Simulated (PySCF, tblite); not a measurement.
# C8H11B: geometry, infrared bands and NMR shifts

What infrared bands and NMR shifts should C8H11B (`C#CB/C=C\CCC=C`) show?

Computed with tblite 0.8.0 and PySCF 2.14.0, with density-fitted response routines of our own, on a single molecule in the gas phase. Atoms count from 0, in the outputs and in this text.

## Step 1: Starting geometry

20 atoms, charge 0, multiplicity 1; geometry from: force field or distance geometry start.

Bonds of the start (Å): C0–C1 1.22, C1–B2 1.53, B2–C3 1.55, C3–C4 1.34, C4–C5 1.49, C5–C6 1.51, C6–C7 1.51, C7–C8 1.35, C0–H9 1.06, B2–H10 1.19, C3–H11 1.09, C4–H12 1.09, C5–H13 1.12, C5–H14 1.12, C6–H15 1.11, C6–H16 1.12, C7–H17 1.07, C8–H18 1.08, C8–H19 1.08.

## Step 2: Relaxing the molecule with GFN2-xTB

The job: settings as JSON, then the geometry in Å.

```
{"job": {"kind": "relax", "xc": "GFN2-xTB", "basis": "xTB"}, "charge": 0, "multiplicity": 1}
C      4.119600    -1.474700    -2.431100
C      3.026100    -1.162900    -1.997900
B      1.673400    -0.760100    -1.412500
C      1.419800    -0.823300     0.113500
C      0.513100     0.006000     0.650600
C     -0.251800     0.979700    -0.175100
C     -1.719600     0.664200    -0.021200
C     -2.157600     0.766400     1.415800
C     -2.663900    -0.353600     1.976300
H      5.072600    -1.732600    -2.820500
H      0.721900    -0.912100    -2.117600
H      1.966900    -1.540800     0.730800
H      0.308300    -0.009100     1.720600
H      0.056000     0.869600    -1.242900
H     -0.022100     1.991000     0.248300
H     -1.923600    -0.379200    -0.325600
H     -2.346300     1.373200    -0.629000
H     -2.091200     1.672200     1.982300
H     -2.702200    -1.217300     1.325600
H     -3.004600    -0.355600     3.006300
```

Launch:

```console
$ OMP_NUM_THREADS=1 python probes_run.py task.json out
```

One launch serves the whole session: the jobs run in the order shown.

Standard output:

```text
step      E/eV     max force
  0    -647.80481    2.298
  1    -647.93618    1.880
  2    -648.03015    1.697
  3    -648.08434    1.780
  4    -648.14689    0.477
  5    -648.16733    0.315
  6    -648.18742    0.654
  7    -648.20670    0.424
  8    -648.21983    0.318
  9    -648.23108    0.246
 10    -648.24189    0.315
 11    -648.25300    0.290
 12    -648.26375    0.244
 13    -648.27277    0.213
 14    -648.27948    0.197
 15    -648.28452    0.159
 16    -648.28806    0.127
 17    -648.29011    0.079
 18    -648.29131    0.077
 19    -648.29228    0.073
 20    -648.29323    0.079
 21    -648.29399    0.063
 22    -648.29448    0.049
 23    -648.29488    0.048
 24    -648.29538    0.062
 25    -648.29604    0.060
 26    -648.29670    0.052
 27    -648.29720    0.050
 28    -648.29762    0.047
 29    -648.29811    0.061
 30    -648.29866    0.059
 31    -648.29912    0.051
 32    -648.29946    0.047
 33    -648.29983    0.046
 34    -648.30038    0.071
 35    -648.30107    0.074
 36    -648.30167    0.053
 37    -648.30209    0.042
 38    -648.30246    0.041
 39    -648.30290    0.059
 40    -648.30334    0.058
 41    -648.30370    0.039
 42    -648.30401    0.048
 43    -648.30440    0.056
 44    -648.30491    0.067
 45    -648.30543    0.058
 46    -648.30584    0.043
 47    -648.30619    0.045
 48    -648.30662    0.051
 49    -648.30720    0.059
 50    -648.30776    0.064
 51    -648.30819    0.057
 52    -648.30853    0.045
 53    -648.30888    0.053
 54    -648.30930    0.054
 55    -648.30982    0.065
 56    -648.31046    0.075
 57    -648.31119    0.072
 58    -648.31187    0.072
 59    -648.31238    0.096
 60    -648.31285    0.053
 61    -648.31336    0.066
 62    -648.31402    0.090
 63    -648.31491    0.098
 64    -648.31586    0.080
 65    -648.31653    0.059
 66    -648.31694    0.040
 67    -648.31734    0.058
 68    -648.31777    0.057
 69    -648.31820    0.065
 70    -648.31860    0.041
 71    -648.31906    0.058
 72    -648.31956    0.091
 73    -648.32033    0.112
 74    -648.32117    0.098
 75    -648.32206    0.071
 76    -648.32296    0.067
 77    -648.32390    0.066
 78    -648.32474    0.063
 79    -648.32532    0.078
 80    -648.32555    0.092
 81    -648.32611    0.048
 82    -648.32646    0.031
 83    -648.32684    0.047
 84    -648.32707    0.031
 85    -648.32725    0.058
 86    -648.32742    0.025
 87    -648.32761    0.031
 88    -648.32778    0.038
 89    -648.32804    0.039
 90    -648.32832    0.037
 91    -648.32860    0.043
 92    -648.32884    0.030
 93    -648.32909    0.040
 94    -648.32936    0.063
 95    -648.32963    0.060
 96    -648.32983    0.052
 97    -648.32994    0.021
 98    -648.33000    0.025
 99    -648.33006    0.024
100    -648.33010    0.028
101    -648.33014    0.013
102    -648.33016    0.012
103    -648.33018    0.018
104    -648.33020    0.025
105    -648.33023    0.020
106    -648.33025    0.022
107    -648.33026    0.016
108    -648.33027    0.009
```

Along the way: (not every step is listed)

```tsv
step	energy from step 0 (eV)	largest force (eV/Å)
0	0.0000	2.2984
1	-0.1314	1.8798
2	-0.2253	1.6968
3	-0.2795	1.7796
4	-0.3421	0.4770
5	-0.3625	0.3149
6	-0.3826	0.6543
7	-0.4019	0.4239
8	-0.4150	0.3184
17	-0.4853	0.0787
26	-0.4919	0.0520
35	-0.4963	0.0737
44	-0.5001	0.0674
53	-0.5041	0.0527
62	-0.5092	0.0902
71	-0.5143	0.0576
80	-0.5207	0.0919
89	-0.5232	0.0392
98	-0.5252	0.0245
103	-0.5254	0.0185
104	-0.5254	0.0248
105	-0.5254	0.0201
106	-0.5254	0.0218
107	-0.5254	0.0158
108	-0.5255	0.0085
```

Distances of close pairs at the start and the end, largest changes first:

```tsv
bond	before (Å)	after (Å)	change (Å)
C7–C8	1.351	1.320	-0.031
C6–H16	1.125	1.095	-0.030
C5–C6	1.509	1.538	+0.029
C5–H13	1.117	1.089	-0.028
C5–H14	1.120	1.095	-0.025
C1–B2	1.528	1.506	-0.022
B2–H10	1.194	1.173	-0.021
C6–H15	1.106	1.092	-0.014
```

The final coordinates are the input of the step that follows.

## Step 3: Vibrational analysis with GFN2-xTB

The job: settings as JSON, then the geometry in Å.

```
{"job": {"kind": "ir", "xc": "GFN2-xTB", "basis": "xTB"}, "charge": 0, "multiplicity": 1}
C      4.281342    -1.817242    -2.317246
C      3.251929    -1.269916    -2.007946
B      1.969520    -0.584577    -1.617639
C      1.516392    -0.669133    -0.142743
C      0.499448    -0.019878     0.439683
C     -0.424265     0.958079    -0.203563
C     -1.894265     0.586274     0.055044
C     -2.245116     0.660492     1.506480
C     -2.760421    -0.332098     2.206839
H      5.177647    -2.296399    -2.590046
H      1.361267    -0.026919    -2.450795
H      2.085356    -1.325924     0.509565
H      0.287290    -0.184747     1.492334
H     -0.241779     1.011738    -1.275338
H     -0.235580     1.948945     0.223452
H     -2.088125    -0.418141    -0.326087
H     -2.527979     1.287893    -0.496386
H     -2.046737     1.614364     1.980131
H     -2.966225    -1.291515     1.760497
H     -3.004847    -0.230313     3.250729
```

Standard output:

```text
mode    cm-1     km/mol
  1      12.4      0.05
  2      44.4      1.04
  3      60.8      0.08
  4      77.9      0.11
  5     122.6      0.42
  6     194.0      0.23
  7     211.8      0.35
  8     261.8      0.90
  9     306.9      0.25
 10     390.8      1.18
 11     396.2      1.27
 12     436.5      1.56
 13     542.1      4.46
 14     624.8      4.49
 15     654.4     18.70
 16     661.5     11.30
 17     714.5     44.11
 18     780.4     82.76
 19     855.9     22.08
 20     883.9      1.85
 21     900.8     11.53
 22     923.8     10.93
 23     952.4      6.35
 24     968.5     10.04
 25     978.2      0.99
 26    1024.5     13.14
 27    1049.1      4.84
 28    1090.9      1.70
 29    1096.0     15.45
 30    1147.1    160.41
 31    1188.9      0.50
 32    1193.7      1.50
 33    1274.4      2.05
 34    1284.4      2.41
 35    1301.8      1.39
 36    1322.9      0.84
 37    1381.2     11.29
 38    1418.1      1.44
 39    1461.0      3.22
 40    1474.4      1.05
 41    1641.6    228.69
 42    1720.5     12.56
 43    2192.4     60.46
 44    2612.9    122.71
 45    2933.4     24.18
 46    2943.7     51.93
 47    2988.9     31.47
 48    3001.9     22.41
 49    3017.5     38.50
 50    3028.7     72.59
 51    3046.0     49.83
 52    3097.4     23.95
 53    3122.8     60.67
 54    3356.6      3.64
```

Which atoms move in the most intense modes:

```tsv
cm⁻¹	km/mol	atoms
780	82.8	H12 25 %, H11 22 %, B2 13 %
1147	160.4	B2 61 %, H10 16 %
1642	228.7	C4 51 %, C3 43 %
2192	60.5	C1 57 %, C0 33 %
2613	122.7	H10 92 %
2944	51.9	H16 90 %
3029	72.6	H13 73 %, H12 13 %
3123	60.7	H19 62 %, H18 27 %
```

## Step 4: NMR shieldings: PBE0/pcSseg-1

The job, as its differences from that of step 3:

```diff
@@ -1,2 +1,2 @@
-{"job": {"kind": "ir", "xc": "GFN2-xTB", "basis": "xTB"}, "charge": 0, "multiplicity": 1}
+{"job": {"kind": "nmr", "xc": "PBE0", "basis": "pcSseg-1"}, "charge": 0, "multiplicity": 1}
 C      4.281342    -1.817242    -2.317246
```

Method: GIAO PBE0/pcSseg-1 NMR shielding, non-relativistic, gas phase.

Standard output:

```text
coarse grid: 16600 points
cycle   1  E = -335.6213269219  dE =  1.001e+00  |g| = 4.898e-01  |ddm| = 3.998e+00
cycle   2  E = -335.6006548432  dE =  2.067e-02  |g| = 5.695e-01  |ddm| = 1.034e+00
cycle   3  E = -335.6790793568  dE = -7.842e-02  |g| = 2.042e-01  |ddm| = 5.803e-01
cycle   4  E = -335.6896302305  dE = -1.055e-02  |g| = 3.484e-02  |ddm| = 1.579e-01
cycle   5  E = -335.6899126364  dE = -2.824e-04  |g| = 1.343e-02  |ddm| = 3.835e-02
cycle   6  E = -335.6899536077  dE = -4.097e-05  |g| = 4.951e-03  |ddm| = 1.292e-02
cycle   7  E = -335.6899599603  dE = -6.353e-06  |g| = 8.324e-04  |ddm| = 4.896e-03
final grid: 159968 points
cycle   8  E = -335.7451213358  dE = -5.126e-05  |g| = 8.618e-03  |ddm| = 3.909e-02
cycle   9  E = -335.7451167983  dE =  4.537e-06  |g| = 9.603e-03  |ddm| = 1.623e-02
cycle  10  E = -335.7451409528  dE = -2.415e-05  |g| = 1.847e-03  |ddm| = 9.173e-03
cycle  11  E = -335.7451418663  dE = -9.136e-07  |g| = 3.296e-04  |ddm| = 1.826e-03
cycle  12  E = -335.7451418891  dE = -2.270e-08  |g| = 1.341e-04  |ddm| = 3.202e-04
cycle  13  E = -335.7451418922  dE = -3.159e-09  |g| = 7.528e-05  |ddm| = 1.387e-04
cycle  14  E = -335.7451418937  dE = -1.492e-09  |g| = 1.267e-05  |ddm| = 6.017e-05
cycle  15  E = -335.7451418937  dE = -4.184e-11  |g| = 3.220e-06  |ddm| = 1.295e-05
converged SCF energy = -335.7451418937

GIAO shielding tensors (ppm)
atom      isotropic    diamagn.    paramagn.     s11        s22        s33       span
  0 C       57.324     261.034    -203.710      4.657     24.971    142.343    137.686
  1 C       83.925     253.854    -169.929    -22.904    -16.607    291.288    314.192
  2 B       49.462     193.577    -144.115     -5.247     20.600    133.034    138.281
  3 C       43.037     255.756    -212.719    -73.608     37.097    165.622    239.231
  4 C       12.076     258.597    -246.520   -118.356     -1.264    155.848    274.204
  5 C      151.934     250.443     -98.509    139.037    154.393    162.371     23.334
  6 C      147.692     247.861    -100.169    134.777    146.331    161.969     27.193
  7 C       39.769     257.359    -217.589    -79.426     46.533    152.200    231.626
  8 C       62.491     252.557    -190.066    -52.355     82.127    157.700    210.056
  9 H       27.380      32.885      -5.504     24.875     25.420     31.847      6.973
 10 H       25.242      29.771      -4.529     21.262     25.147     29.318      8.056
 11 H       24.880      32.220      -7.339     21.235     23.599     29.808      8.573
 12 H       24.137      34.489     -10.352     19.842     22.223     30.345     10.503
 13 H       28.294      33.279      -4.985     23.899     27.126     33.858      9.959
 14 H       29.572      32.065      -2.493     25.942     28.172     34.601      8.659
 15 H       29.740      32.713      -2.972     26.301     29.589     33.331      7.030
 16 H       29.012      29.718      -0.706     24.501     27.998     34.536     10.035
 17 H       25.578      30.800      -5.222     23.082     25.366     28.287      5.205
 18 H       26.213      31.125      -4.913     22.587     25.877     30.174      7.587
 19 H       26.231      27.587      -1.356     22.992     25.534     30.166      7.174
```

It took 89 s on 1 thread of Arm Neoverse N1, shared host; peak memory 0.93 GiB.

Shifts follow as δ = σ(reference) − σ, with reference shieldings (ppm) from runs at the same level and on the same kind of geometry: 1H TMS 31.72, 13C TMS 186.9, 11B BF3·OEt2 100.1. The references are single molecules in the gas phase. Atoms listed in one row are averaged.

```tsv
atoms	environment	σ (ppm)	δ (ppm)	δ scaled to CDCl3
C4	alkene CH	12.1	174.8	168.7
C7	alkene CH	39.8	147.2	141.7
C3	alkene CH	43.0	143.9	138.5
C0	terminal alkyne carbon	57.3	129.6	124.6
C8	terminal =CH2 carbon	62.5	124.4	119.5
C1	alkyne carbon	83.9	103.0	98.6
C6	allylic sp3 CH2	147.7	39.2	36.4
C5	allylic sp3 CH2	151.9	35.0	32.2
H12	hydrogen on an alkene CH	24.14	7.58	7.25
H11	hydrogen on an alkene CH	24.88	6.84	6.55
H10	hydrogen on a boron bonded to 2 C	25.24	6.47	–
H17	hydrogen on an alkene CH	25.58	6.14	5.89
H18	hydrogen on a terminal =CH2 carbon	26.21	5.50	5.29
H19	hydrogen on a terminal =CH2 carbon	26.23	5.49	5.28
H9	hydrogen on a terminal alkyne carbon	27.38	4.34	4.19
H13, H14	hydrogen on an allylic sp3 CH2	28.93	2.78	2.73
H15, H16	hydrogen on an allylic sp3 CH2	29.38	2.34	2.31
B2	boron bonded to 2 C, H	49.5	50.6	–
```

The scaled column applies a straight-line fit of computed shieldings to shifts measured in CDCl3 (root-mean-square error 0.16 ppm for H, 1.9 ppm for C).

The run also stored atomic charges by several schemes (e):

```tsv
atoms	Mulliken	IAO	Hirshfeld	ESP fit
C0	-0.25	-0.19	-0.08	-0.25
C1	-0.04	-0.12	-0.11	-0.30
B2	0.39	0.08	0.14	0.54
C3	-0.33	-0.29	-0.13	-0.42
C4	-0.10	-0.05	0.01	-0.03
C5	-0.23	-0.26	-0.06	-0.17
C6	-0.17	-0.26	-0.06	-0.05
C7	-0.27	-0.13	-0.03	-0.09
C8	-0.13	-0.32	-0.10	-0.51
```

Mayer bond orders: C0–C1 2.47, C1–B2 1.06, B2–C3 1.05, C3–C4 1.84, C4–C5 1.03, C5–C6 1.03, C6–C7 1.02, C7–C8 1.98.

Orbitals, density, ELF and potential are computed afterwards from the orbital file.

Frontier orbitals at PBE0/pcSseg-1, with the share of their density that lies nearest to each atom:

```tsv
orbital	energy (eV)	lies on
HOMO	-7.51	C8 22 %; C7 17 %; C3 13 %
LUMO	-2.24	B2 36 %; C0, C4 about 17 % each; H10 7 %
```

ELF in a plane through or near 8 of the atoms.

Values, 10 rows by 14 columns:
```
0.00 0.00 0.00 0.00 0.00 0.00 0.00 0.00 0.00 0.00 0.00 0.00 0.00 0.00
0.00 0.00 0.00 0.00 0.00 0.00 0.00 0.00 0.00 0.00 0.00 0.00 0.00 0.00
0.00 0.00 0.01 0.09 0.00 0.48 0.06 0.00 0.02 0.16 0.90 0.01 0.00 0.00
0.00 0.02 0.87 0.62 0.17 0.76 0.33 0.19 0.10 0.58 0.99 0.09 0.00 0.00
0.00 0.33 1.00 0.36 0.68 0.71 0.81 0.43 0.13 0.87 0.57 0.02 0.00 0.00
0.00 0.01 0.59 0.88 0.87 0.18 0.28 0.54 0.57 0.40 0.63 0.00 0.00 0.00
0.00 0.00 0.15 0.43 0.22 1.00 0.11 0.76 0.41 0.22 0.09 0.00 0.00 0.00
0.00 0.00 0.00 0.01 0.10 1.00 0.39 0.88 0.82 0.88 0.00 0.00 0.00 0.00
0.00 0.00 0.00 0.00 0.01 0.24 0.01 0.09 0.16 0.20 0.00 0.00 0.00 0.00
0.00 0.00 0.00 0.00 0.00 0.00 0.00 0.00 0.00 0.00 0.00 0.00 0.00 0.00
```
The map spans 17.5 Å across and 8.9 Å up, centred on the molecule. Atoms in the plane (x, y in Å): C0 (-5.1, 0.5), C1 (-4.0, 0.1), B2 (-2.6, -0.4), C6 (1.8, -0.9), C8 (3.3, 1.1), H9 (-6.1, 0.8), H13 (-0.2, -1.7), H19 (4.1, 1.7).

log10 of the density (e/Å³) in the same plane.

Values, 10 rows by 14 columns:
```
-4.0 -4.0 -4.0 -4.0 -4.0 -4.0 -4.0 -4.0 -4.0 -4.0 -4.0 -4.0 -4.0 -4.0
-4.0 -4.0 -4.0 -4.0 -4.0 -3.6 -3.7 -4.0 -4.0 -3.1 -3.1 -4.0 -4.0 -4.0
-4.0 -3.9 -2.7 -2.3 -2.7 -1.9 -2.1 -2.7 -2.4 -1.5 -1.2 -2.9 -4.0 -4.0
-4.0 -2.8 -1.1 -1.0 -1.6 -0.9 -1.0 -1.5 -1.7 -0.2  0.0 -2.3 -4.0 -4.0
-4.0 -2.2  0.2  0.6 -0.2 -0.3 -0.1 -0.6 -1.1  0.3 -0.6 -2.5 -4.0 -4.0
-4.0 -2.8 -0.9  0.1  0.3  0.3 -0.6 -0.4 -0.1  0.1 -1.2 -2.9 -4.0 -4.0
-4.0 -3.8 -2.1 -1.4 -0.9  0.0 -1.1  0.0  0.2 -0.8 -2.1 -3.9 -4.0 -4.0
-4.0 -4.0 -3.4 -2.6 -1.9 -0.8 -1.2 -0.6 -0.6 -1.1 -3.1 -4.0 -4.0 -4.0
-4.0 -4.0 -4.0 -4.0 -2.9 -2.3 -2.4 -2.1 -2.0 -2.3 -4.0 -4.0 -4.0 -4.0
-4.0 -4.0 -4.0 -4.0 -4.0 -3.9 -4.0 -4.0 -3.8 -4.0 -4.0 -4.0 -4.0 -4.0
```
The map spans 17.5 Å across and 8.9 Å up, centred on the molecule. Atoms in the plane (x, y in Å): C0 (-5.1, 0.5), C1 (-4.0, 0.1), B2 (-2.6, -0.4), C6 (1.8, -0.9), C8 (3.3, 1.1), H9 (-6.1, 0.8), H13 (-0.2, -1.7), H19 (4.1, 1.7).

On the surface of density 0.002 e/bohr³ the electrostatic potential runs from -0.85 V near C1 to 1.25 V near H9.

## Step 5: Outcome

```
                                   quantity                                                     value
  strongest single infrared mode (GFN2-xTB)                                     1642 cm⁻¹, 229 km/mol
               zero-point energy (GFN2-xTB)                                            100.6 kcal/mol
     13C shifts against TMS (PBE0/pcSseg-1)  174.8, 147.2, 143.9, 129.6, 124.4, 103.0, 39.2, 35.0 ppm
      1H shifts against TMS (PBE0/pcSseg-1)  7.58, 6.84, 6.47, 6.14, 5.50, 5.49, 4.34, 2.78, 2.34 ppm
11B shifts against BF3·OEt2 (PBE0/pcSseg-1)                                                  50.6 ppm
      surface potential, least and greatest                                        -0.85 V and 1.25 V
```

What this shows: Over 108 steps the energy fell by 0.525 eV; of the bonded pairs, C7–C8 (with another pair as far) changed most, 1.351 to 1.320 Å. No mode is imaginary among the 54: a minimum at this level. The strongest single mode, at 1642 cm⁻¹, moves mainly C4 and C3. Unscaled tight-binding wavenumbers are off by several per cent, some by more. Its intensities can rank the bands wrongly. At PBE0/pcSseg-1: The widest tensor belongs to C1: span 314 ppm, with a paramagnetic part of -170 ppm. By nearest atom (PBE0/pcSseg-1), the HOMO sits on C8 22 %; C7 17 % and the LUMO on B2 36 %; C0, C4 about 17 % each.
